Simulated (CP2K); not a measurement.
# Two attempts at C2H9BOSi (SMILES C[SiH2]CBO)

Wanted: a single-point energy of C2H9BOSi, PM6.

The calculation is run with CP2K 2026.2.

5 further runs of the same task are left out: 5 set aside as unsound or not needed.

## 1. The structure to begin with

The species is C2H9BOSi (14 atoms), meant as a singlet with charge 0. SMILES: `C[SiH2]CBO`. The shape comes from a force field and isn't a relaxed structure. This is one conformer, not always the lowest.

Bond lengths: C1–Si2 1.806 Å, Si2–C3 1.865 Å, C3–B4 1.558 Å, B4–O5 1.428 Å, C1–H6 1.173 Å, C1–H7 1.113 Å, C1–H8 1.074 Å, Si2–H9 1.517 Å, Si2–H10 1.460 Å, C3–H11 1.119 Å, C3–H12 1.164 Å, B4–H13 1.268 Å, O5–H14 1.009 Å. Some angles: C1–Si2–C3 108.3°, Si2–C3–B4 111.7°, C3–B4–O5 125.8°, C1–Si2–H9 109.0°, C1–Si2–H10 110.7°, C3–Si2–H9 110.1°, C3–Si2–H10 110.4°, Si2–C1–H6 110.8°, Si2–C1–H7 111.5°, Si2–C1–H8 112.3°.

## 2. First attempt

Input file mol.inp:

```
&GLOBAL
  PROJECT mol
  RUN_TYPE ENERGY
  PRINT_LEVEL MEDIUM
&END

&FORCE_EVAL
  METHOD QS
  &DFT
    &QS
      METHOD PM6
      EPS_DEFAULT 1.0E-10
      &SE
        &COULOMB
          CUTOFF [angstrom] 50
          RC_RANGE [angstrom] 0
        &END
        &EXCHANGE
          CUTOFF [angstrom] 50
          RC_RANGE [angstrom] 0
        &END
      &END
    &END
    &POISSON
      PERIODIC NONE
      POISSON_SOLVE ANALYTIC
    &END
    &SCF
      SCF_GUESS ATOMIC
      EPS_SCF 1.0E-06
      MAX_SCF 100
      &DIAGONALIZATION
        ALGORITHM STANDARD
      &END
      &MIXING
        METHOD DIRECT_P_MIXING
        ALPHA 0.4
      &END
    &END
    &PRINT
      &MOMENTS
        PERIODIC F
        REFERENCE COM
        MAX_MOMENT 1
      &END
      &MO ON
        ENERGIES T
        OCCUPATION_NUMBERS T
        NDIGITS 6
        &EACH
          QS_SCF 0
        &END
        ADD_LAST NUMERIC
      &END
      &HIRSHFELD OFF
      &END
    &END
  &END
  &SUBSYS
    &CELL
      ABC 19.7 20.6 20.5
      PERIODIC NONE
    &END
    &COORD
      C     -1.303900     1.218900     0.447700
      Si     0.429700     0.792000     0.717400
      C      0.621500    -1.049700     0.496700
      B      0.379700    -1.481800    -0.980000
      O      1.109400    -1.017700    -2.116500
      H     -1.476100     2.370900     0.590000
      H     -1.618000     1.005500    -0.598100
      H     -1.957800     0.729700     1.144700
      H      0.824100     1.191700     2.126900
      H      1.290000     1.509700    -0.219200
      H     -0.028500    -1.576800     1.240300
      H      1.724800    -1.315100     0.754200
      H     -0.625500    -2.227200    -1.187200
      H      0.617700    -0.179200    -2.388200
    &END
    &TOPOLOGY
      &CENTER_COORDINATES
      &END
    &END
  &END
&END
```

Run with:

```sh
OMP_NUM_THREADS=1 cp2k.psmp -i mol.inp > mol.out 2>&1
```

The program printed:

```text
Possible matches for unknown keyword

 POISSON_SOLVE

   keyword POISSON_SOLVER in section %__ROOT__%FORCE_EVAL%DFT%POISSON score:  109
   keyword POISSON_SOLVER in section %__ROOT__%FORCE_EVAL%MM%POISSON score:  109
   keyword POISSON_SOLVER in section %__ROOT__%FORCE_EVAL%QMMM%PERIODIC%POISSON score:  109
   keyword POISSON in section %__ROOT__%FORCE_EVAL%DFT%POISSON score:  104
   keyword POISSON in section %__ROOT__%FORCE_EVAL%MM%POISSON score:  104

 *******************************************************************************
 *   ___                                                                       *
 *  /   \                                                                      *
 * [ABORT]                                                                     *
 *  \___/        found an unknown keyword POISSON_SOLVE in section POISSON     *
 *    |                                                                        *
 *  O/|                                                                        *
 * /| |                                                                        *
 * / \                                               input/input_parsing.F:253 *
 *******************************************************************************

 ===== Routine Calling Stack =====

            5 section_vals_parse
            4 section_vals_parse
            3 section_vals_parse
            2 section_vals_parse
            1 read_input

Program received signal SIGABRT: Process abort signal.
```

Run time: 0.51 s. Hardware: 1 thread of Arm Neoverse N1, shared host; peak memory 0.13 GiB.

## 3. Reading the log

The program refused the input.

The telling line is `\___/        found an unknown keyword POISSON_SOLVE in section POISSON`. What is wrong: the input text is malformed or holds a word that the program doesn't know.

## 4. Second attempt

mol.inp, as its differences from that of step 2:

```diff
@@ -1,3 +1,3 @@
 &GLOBAL
-  PROJECT mol
+  PROJECT_NAME mol
   RUN_TYPE ENERGY
@@ -9,2 +9,4 @@
   &DFT
+    CHARGE 0
+    MULTIPLICITY 1
     &QS
@@ -25,3 +27,3 @@
       PERIODIC NONE
-      POISSON_SOLVE ANALYTIC
+      POISSON_SOLVER ANALYTIC
     &END
@@ -60,3 +62,3 @@
     &CELL
-      ABC 19.7 20.6 20.5
+      ABC [angstrom] 19.7 20.6 20.5
       PERIODIC NONE
```

Run with:

```sh
OMP_NUM_THREADS=1 cp2k.psmp -i mol.inp -o mol.out
```

The program printed:

```text
CP2K| version string:                                       CP2K version 2026.2
[...]
 GLOBAL| Method name                                                        CP2K
[...]
 GLOBAL| Run type                                                         ENERGY
[...]
                             - Atoms:                                         14
[...]
                             - Spherical basis functions:                     34
[...]
 Number of electrons:                                                         30
[...]
     1 P_Mix/Diag. 0.40E+00    0.0     0.81574789       -21.0951669396 -2.11E+01
[...]
    17 DIIS/Diag.  0.27E-06    0.0     0.00000040       -28.9688652985 -1.04E-11
  *** SCF run converged in    17 steps ***
  Core-core repulsion energy [eV]:                           1998.39243008538392
  Core Hamiltonian energy [eV]:                             -1274.45579082883614
  Two-electron integral energy [eV]:                        -3024.43910556787932
  Electronic energy [eV]:                                   -2786.67534361277558
  Total energy [eV]:                                         -788.28291352739188
  Atomic reference energy [eV]:                               785.04060713826050
  Heat of formation [kcal/mol]:                               -74.76936749619962
[...]
 SE_DIPOLE| Moment [Debye]          1.69540527      -1.23855404      -0.99693437
 SE_DIPOLE| Derivative [a.u.]       0.00000000       0.00000000       0.00000000
 ENERGY| Total FORCE_EVAL ( QS ) energy [hartree]            -28.968865298538041
[...]
```

Wall time 0.49 s (1 thread of Arm Neoverse N1, shared host); peak memory 0.14 GiB.

## 5. What came out

At PM6:

| quantity | value |
| --- | --- |
| total energy | -28.96887 Eh |
| dipole moment | 2.32 D |
| HOMO energy | -9.51 eV |
| heat of formation | -74.8 kcal/mol |
